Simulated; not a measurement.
Born–Oppenheimer molecular dynamics of a periodic cell of 21 atoms, Li9Ta2O10 (host Li5TaO5, host structure C2/m, one Li atom removed). It starts from an unrelaxed structure (largest force component 1.09 eV/Å).

Level of theory: DFT PBE, scalar-relativistic, plane waves, PAW. Settings: accuracy low, cutoff 420 eV, k mesh 1x3x2, fermi-dirac smearing 0.05 eV, no spin polarisation.

```
ensemble        : NPT, Langevin
time step       : 1 fs
steps asked     : 130
set temperature : 500 K
friction        : 0.02 /fs
pressure        : 1 GPa
seed            : 19732
```

Frames 5 fs apart, positions in Å, forces in eV/Å.

Velocities at 30.0 fs (Å/ps):

```
Li -4.15 0.33 13.81
Li 14.74 -3.94 0.99
Li -3.46 -0.50 2.61
Li 9.13 5.33 -4.69
Li -1.84 1.83 -1.43
Ta -2.82 -4.29 -0.34
O 3.42 -0.67 -6.69
O 2.08 -1.48 -0.61
O -6.68 5.30 -3.70
O -4.36 -1.19 1.60
O -0.45 2.58 -5.40
Li -2.29 5.21 -5.03
Li -1.17 1.05 -5.65
Li -9.68 4.43 0.22
Li -8.98 8.40 8.38
Ta -1.61 -0.03 1.50
O -2.65 -0.27 -4.68
O 4.48 -1.51 8.15
O 5.14 -4.03 7.03
O -3.10 -0.76 1.19
O -2.55 -4.00 -1.98
```

```xyz
21
Lattice="-9.7938 0.0000 0.0000 0.0000 -4.0448 0.0000 -1.8750 0.0000 5.5502" Properties=species:S:1:pos:R:3:forces:R:3 time_fs=30.0 energy_less_start_eV=0.786 T=384
Li -3.531 -1.808 3.564 0.67 -0.45 0.19
Li -2.217 -2.022 0.735 0.32 0.05 -0.17
Li -5.920 -2.211 2.913 0.02 0.39 -0.50
Li -9.372 -1.853 4.598 0.00 -0.31 0.01
Li -8.282 -2.128 2.124 0.06 0.16 -0.42
Ta -4.928 -2.106 0.018 0.87 -0.09 -0.13
O -5.034 -1.999 4.542 -0.45 -0.43 0.70
O -3.960 -1.831 1.749 0.34 -1.27 0.38
O -0.241 -1.933 0.074 0.54 -1.44 -0.29
O -7.548 -2.003 3.828 -1.06 -0.08 -0.16
O -6.611 -2.017 0.987 -0.55 -0.41 -0.22
Li -6.785 -0.144 0.705 -0.74 0.56 0.11
Li -1.152 0.211 2.739 0.34 -0.46 0.05
Li -4.793 -0.071 4.736 0.34 0.28 0.28
Li -3.461 -0.046 1.905 -0.15 0.38 -0.19
Ta 0.015 0.030 -0.005 -1.25 0.28 0.97
O -10.073 -0.071 4.530 0.80 0.35 -0.47
O -8.854 -0.005 1.707 -0.43 0.40 -0.41
O -4.840 -0.038 0.142 -0.16 0.75 -0.10
O -2.901 0.063 3.756 0.08 0.24 -0.01
O -1.875 -0.102 0.894 0.39 1.10 0.37
21
Lattice="-9.8357 0.0000 0.0000 0.0000 -4.0621 0.0000 -1.8831 0.0000 5.5739" Properties=species:S:1:pos:R:3:forces:R:3 time_fs=35.0 energy_less_start_eV=0.833 T=378
Li -3.552 -1.809 3.642 0.88 -0.36 -0.20
Li -2.167 -2.034 0.750 -0.06 0.12 -0.24
Li -5.971 -2.208 2.931 0.08 0.40 -0.48
Li -9.376 -1.840 4.596 -0.17 -0.25 0.01
Li -8.328 -2.126 2.129 0.08 0.17 -0.37
Ta -4.963 -2.136 0.016 1.47 0.14 0.10
O -5.038 -2.012 4.540 -1.26 -0.42 1.11
O -3.967 -1.860 1.760 0.20 -1.13 0.23
O -0.265 -1.928 0.061 0.68 -1.50 -0.18
O -7.598 -2.016 3.858 -0.76 -0.12 -0.21
O -6.651 -2.013 0.956 -0.45 -0.41 -0.09
Li -6.851 -0.104 0.685 -0.66 0.34 0.13
Li -1.167 0.207 2.726 0.31 -0.46 0.21
Li -4.846 -0.017 4.769 0.42 0.01 0.29
Li -3.523 0.011 1.950 -0.04 0.09 -0.34
Ta 0.006 0.028 0.004 -0.78 0.15 0.87
O -10.126 -0.066 4.532 0.27 0.36 0.00
O -8.869 -0.003 1.749 -0.87 0.42 -1.28
O -4.840 -0.050 0.171 -0.33 0.93 -0.24
O -2.935 0.068 3.783 0.33 0.27 0.26
O -1.901 -0.109 0.894 0.65 1.24 0.44
21
Lattice="-9.8564 0.0000 0.0000 0.0000 -4.0707 0.0000 -1.8870 0.0000 5.5857" Properties=species:S:1:pos:R:3:forces:R:3 time_fs=40.0 energy_less_start_eV=0.838 T=502
Li -3.531 -1.797 3.715 0.83 -0.37 -0.38
Li -2.111 -2.009 0.778 -0.39 0.02 -0.27
Li -6.009 -2.190 2.936 0.13 0.40 -0.44
Li -9.359 -1.803 4.592 -0.37 -0.24 0.02
Li -8.366 -2.124 2.115 0.12 0.17 -0.28
Ta -4.981 -2.161 0.012 1.58 0.43 0.30
O -5.048 -2.027 4.545 -1.58 -0.28 1.16
O -3.962 -1.919 1.779 0.01 -0.75 0.07
O -0.277 -1.945 0.046 0.69 -1.20 -0.04
O -7.648 -2.022 3.874 -0.28 -0.18 -0.22
O -6.685 -2.006 0.922 -0.29 -0.40 0.08
Li -6.922 -0.071 0.685 -0.57 0.21 0.13
Li -1.172 0.174 2.709 0.26 -0.38 0.35
Li -4.856 0.069 4.809 0.44 -0.30 0.23
Li -3.587 0.059 1.994 0.09 -0.07 -0.46
Ta -0.005 0.023 0.015 -0.42 0.09 0.59
O -10.164 -0.064 4.528 -0.05 0.32 0.28
O -8.873 -0.003 1.771 -1.12 0.39 -1.69
O -4.838 -0.049 0.209 -0.43 0.79 -0.37
O -2.950 0.085 3.799 0.40 0.15 0.41
O -1.928 -0.104 0.887 0.95 1.20 0.53
21
Lattice="-9.8593 0.0000 0.0000 0.0000 -4.0718 0.0000 -1.8876 0.0000 5.5873" Properties=species:S:1:pos:R:3:forces:R:3 time_fs=45.0 energy_less_start_eV=0.759 T=575
Li -3.477 -1.765 3.781 0.41 -0.55 -0.38
Li -2.060 -1.970 0.814 -0.65 -0.16 -0.28
Li -6.040 -2.154 2.928 0.17 0.35 -0.43
Li -9.340 -1.772 4.573 -0.56 -0.19 0.16
Li -8.427 -2.106 2.096 0.25 0.17 -0.23
Ta -4.987 -2.181 0.005 1.19 0.78 0.58
O -5.068 -2.049 4.560 -1.34 0.02 0.91
O -3.963 -1.987 1.800 -0.09 -0.22 -0.02
O -0.272 -1.979 0.044 0.56 -0.64 0.07
O -7.682 -2.005 3.878 0.13 -0.29 -0.35
O -6.721 -2.001 0.883 -0.08 -0.33 0.24
Li -7.011 -0.020 0.691 -0.40 0.04 0.10
Li -1.183 0.145 2.695 0.25 -0.27 0.45
Li -4.855 0.145 4.846 0.46 -0.58 0.14
Li -3.632 0.079 2.008 0.17 -0.12 -0.43
Ta -0.015 0.018 0.026 -0.31 0.13 0.35
O -10.189 -0.060 4.525 -0.03 0.25 0.28
O -8.896 0.000 1.768 -1.05 0.32 -1.54
O -4.846 -0.039 0.254 -0.42 0.41 -0.53
O -2.950 0.105 3.816 0.27 -0.05 0.27
O -1.945 -0.083 0.881 1.07 0.93 0.64
21
Lattice="-9.8418 0.0000 0.0000 0.0000 -4.0646 0.0000 -1.8843 0.0000 5.5774" Properties=species:S:1:pos:R:3:forces:R:3 time_fs=50.0 energy_less_start_eV=0.781 T=611
Li -3.414 -1.745 3.821 0.03 -0.77 -0.38
Li -2.002 -1.929 0.814 -0.91 -0.39 -0.21
Li -6.058 -2.079 2.909 0.21 0.23 -0.40
Li -9.314 -1.736 4.539 -0.74 -0.16 0.32
Li -8.477 -2.074 2.087 0.37 0.13 -0.25
Ta -4.986 -2.202 -0.001 0.80 1.14 0.86
O -5.086 -2.065 4.569 -0.91 0.30 0.62
O -3.961 -2.046 1.812 -0.18 0.29 -0.03
O -0.256 -2.022 0.055 0.40 0.18 0.07
O -7.693 -1.966 3.874 0.43 -0.40 -0.63
O -6.753 -2.003 0.842 0.09 -0.21 0.42
Li -7.098 0.042 0.674 -0.18 -0.13 0.11
Li -1.202 0.092 2.651 0.29 -0.08 0.65
Li -4.839 0.160 4.873 0.39 -0.61 0.00
Li -3.652 0.060 2.013 0.18 -0.08 -0.38
Ta -0.021 0.013 0.034 -0.43 0.15 -0.08
O -10.193 -0.051 4.503 0.12 0.15 0.22
O -8.934 0.007 1.748 -0.62 0.21 -0.88
O -4.844 -0.031 0.288 -0.42 -0.11 -0.64
O -2.950 0.126 3.834 0.05 -0.34 -0.08
O -1.952 -0.049 0.877 1.05 0.48 0.71
21
Lattice="-9.8233 0.0000 0.0000 0.0000 -4.0570 0.0000 -1.8807 0.0000 5.5669" Properties=species:S:1:pos:R:3:forces:R:3 time_fs=55.0 energy_less_start_eV=0.920 T=613
Li -3.376 -1.750 3.839 -0.17 -0.84 -0.41
Li -2.000 -1.926 0.794 -0.91 -0.40 -0.09
Li -6.064 -2.005 2.879 0.21 0.13 -0.31
Li -9.311 -1.705 4.520 -0.71 -0.14 0.37
Li -8.495 -2.052 2.068 0.36 0.13 -0.22
Ta -4.980 -2.219 -0.004 0.13 1.47 0.97
O -5.112 -2.074 4.593 -0.38 0.49 0.23
O -3.958 -2.096 1.819 -0.33 0.74 -0.03
O -0.232 -2.060 0.068 0.13 1.07 0.04
O -7.696 -1.923 3.859 0.66 -0.55 -0.59
O -6.784 -1.995 0.804 0.23 -0.16 0.62
Li -7.181 0.136 0.672 0.06 -0.40 0.06
Li -1.239 0.029 2.632 0.37 0.13 0.80
Li -4.857 0.162 4.891 0.50 -0.68 -0.01
Li -3.681 0.049 1.993 0.28 -0.11 -0.21
Ta -0.027 0.013 0.043 -0.86 0.00 -0.78
O -10.197 -0.038 4.475 0.28 0.09 0.23
O -8.981 0.010 1.719 0.22 0.12 0.22
O -4.849 -0.037 0.331 -0.42 -0.35 -0.83
O -2.941 0.144 3.844 -0.36 -0.63 -0.44
O -1.944 0.003 0.901 0.71 -0.12 0.39
21
Lattice="-9.8134 0.0000 0.0000 0.0000 -4.0529 0.0000 -1.8788 0.0000 5.5613" Properties=species:S:1:pos:R:3:forces:R:3 time_fs=60.0 energy_less_start_eV=1.177 T=497
Li -3.364 -1.762 3.857 -0.22 -0.87 -0.44
Li -2.047 -1.952 0.792 -0.70 -0.30 0.03
Li -6.067 -1.955 2.812 0.22 0.02 -0.09
Li -9.359 -1.688 4.514 -0.21 -0.27 0.29
Li -8.480 -2.020 2.067 0.24 0.13 -0.22
Ta -4.980 -2.240 -0.006 -0.59 1.76 0.84
O -5.139 -2.101 4.621 0.13 0.70 -0.13
O -3.957 -2.150 1.829 -0.53 1.18 -0.11
O -0.222 -2.075 0.083 -0.08 1.47 -0.04
O -7.690 -1.899 3.828 0.55 -0.61 -0.11
O -6.812 -1.988 0.785 0.35 -0.13 0.69
Li -7.268 0.214 0.675 0.35 -0.61 0.01
Li -1.264 -0.021 2.655 0.38 0.26 0.75
Li -4.864 0.146 4.912 0.54 -0.69 -0.02
Li -3.691 0.034 1.964 0.34 -0.17 0.00
Ta -0.032 0.011 0.053 -1.74 -0.15 -1.82
O -10.201 -0.033 4.458 0.37 0.17 0.34
O -9.031 -0.001 1.689 1.27 0.12 1.80
O -4.868 -0.042 0.368 -0.38 -0.68 -0.99
O -2.925 0.145 3.857 -0.83 -0.78 -0.74
O -1.950 0.044 0.945 0.57 -0.54 -0.02
21
Lattice="-9.8129 0.0000 0.0000 0.0000 -4.0527 0.0000 -1.8787 0.0000 5.5610" Properties=species:S:1:pos:R:3:forces:R:3 time_fs=65.0 energy_less_start_eV=1.324 T=359
Li -3.375 -1.786 3.861 -0.21 -0.83 -0.46
Li -2.118 -1.985 0.791 -0.42 -0.17 0.17
Li -6.055 -1.926 2.755 0.18 -0.05 0.06
Li -9.419 -1.703 4.510 0.19 -0.33 0.22
Li -8.454 -1.987 2.080 0.11 0.12 -0.29
Ta -4.987 -2.261 -0.007 -1.33 1.91 0.72
O -5.178 -2.122 4.644 0.90 0.77 -0.41
O -3.962 -2.177 1.832 -0.67 1.35 -0.14
O -0.218 -2.070 0.108 -0.20 1.35 -0.20
O -7.674 -1.907 3.793 0.30 -0.60 0.47
O -6.839 -1.975 0.779 0.50 -0.21 0.55
Li -7.348 0.259 0.673 0.65 -0.70 0.03
Li -1.265 -0.051 2.690 0.35 0.31 0.58
Li -4.850 0.128 4.946 0.44 -0.63 -0.12
Li -3.689 0.019 1.926 0.34 -0.20 0.23
Ta -0.039 0.012 0.058 -1.99 -0.14 -1.93
O -10.203 -0.029 4.438 0.14 0.27 0.77
O -9.058 -0.017 1.695 1.50 0.15 1.89
O -4.888 -0.050 0.386 -0.34 -0.86 -1.06
O -2.920 0.129 3.863 -1.06 -0.78 -0.64
O -1.958 0.072 0.992 0.62 -0.75 -0.43
21
Lattice="-9.8287 0.0000 0.0000 0.0000 -4.0592 0.0000 -1.8817 0.0000 5.5700" Properties=species:S:1:pos:R:3:forces:R:3 time_fs=70.0 energy_less_start_eV=1.232 T=390
Li -3.397 -1.836 3.858 -0.19 -0.70 -0.43
Li -2.212 -2.040 0.786 -0.07 0.02 0.28
Li -6.061 -1.916 2.703 0.15 -0.08 0.20
Li -9.476 -1.734 4.501 0.34 -0.27 0.29
Li -8.467 -1.972 2.094 0.08 0.11 -0.32
Ta -5.003 -2.281 -0.005 -1.52 1.80 0.52
O -5.190 -2.132 4.664 0.89 0.62 -0.29
O -3.998 -2.198 1.838 -0.68 1.34 -0.19
O -0.224 -2.046 0.129 -0.20 0.71 -0.34
O -7.672 -1.933 3.794 0.14 -0.54 0.52
O -6.870 -1.981 0.778 0.67 -0.26 0.43
Li -7.426 0.280 0.677 0.92 -0.71 0.04
Li -1.266 -0.091 2.740 0.31 0.36 0.33
Li -4.838 0.085 4.972 0.32 -0.46 -0.23
Li -3.689 0.016 1.901 0.27 -0.27 0.37
Ta -0.050 0.013 0.062 -1.91 -0.01 -1.37
O -10.217 -0.013 4.444 -0.09 0.27 1.08
O -9.076 -0.042 1.720 1.20 0.26 1.17
O -4.922 -0.069 0.376 -0.17 -0.76 -0.99
O -2.930 0.090 3.879 -1.03 -0.66 -0.44
O -1.958 0.081 1.032 0.58 -0.76 -0.66
21
Lattice="-9.8480 0.0000 0.0000 0.0000 -4.0672 0.0000 -1.8854 0.0000 5.5809" Properties=species:S:1:pos:R:3:forces:R:3 time_fs=75.0 energy_less_start_eV=1.076 T=536
Li -3.440 -1.882 3.841 -0.16 -0.59 -0.37
Li -2.314 -2.099 0.785 0.32 0.18 0.37
Li -6.085 -1.919 2.679 0.19 -0.09 0.24
Li -9.510 -1.786 4.485 0.33 -0.10 0.42
Li -8.502 -1.984 2.095 0.14 0.14 -0.27
Ta -5.021 -2.303 -0.004 -1.42 1.69 0.26
O -5.177 -2.135 4.685 0.31 0.38 0.04
O -4.048 -2.187 1.843 -0.48 0.95 -0.27
O -0.230 -1.996 0.143 -0.13 -0.26 -0.41
O -7.671 -1.964 3.800 -0.02 -0.50 0.49
O -6.886 -1.998 0.792 0.68 -0.32 0.23
Li -7.500 0.287 0.707 1.19 -0.70 0.01
Li -1.278 -0.134 2.805 0.23 0.40 0.00
Li -4.823 0.016 5.000 0.20 -0.24 -0.39
Li -3.672 -0.013 1.867 0.06 -0.14 0.52
Ta -0.065 0.012 0.067 -1.82 0.11 -0.73
O -10.246 0.011 4.460 -0.10 0.22 1.23
O -9.087 -0.069 1.752 0.77 0.48 0.31
O -4.965 -0.089 0.354 0.09 -0.56 -0.88
O -2.967 0.045 3.893 -0.74 -0.43 -0.16
O -1.940 0.081 1.060 0.36 -0.61 -0.64
```

Of the whole run (130 fs, mean temperature of the second half 546 K): The conserved energy stayed within 0.05 meV per atom of its start (net change 0.018 meV per atom), so the integration is sound. A run of 0.13 ps of so small a system gives no equilibrium averages. Limits of this set-up: coarse k mesh, odd electron count without spin, low accuracy level. The cell's volume went from 218 to 227 Å³.

The run took 15 min on 1 thread of Arm Neoverse V1 (shared host), peak memory 0.49 GiB.
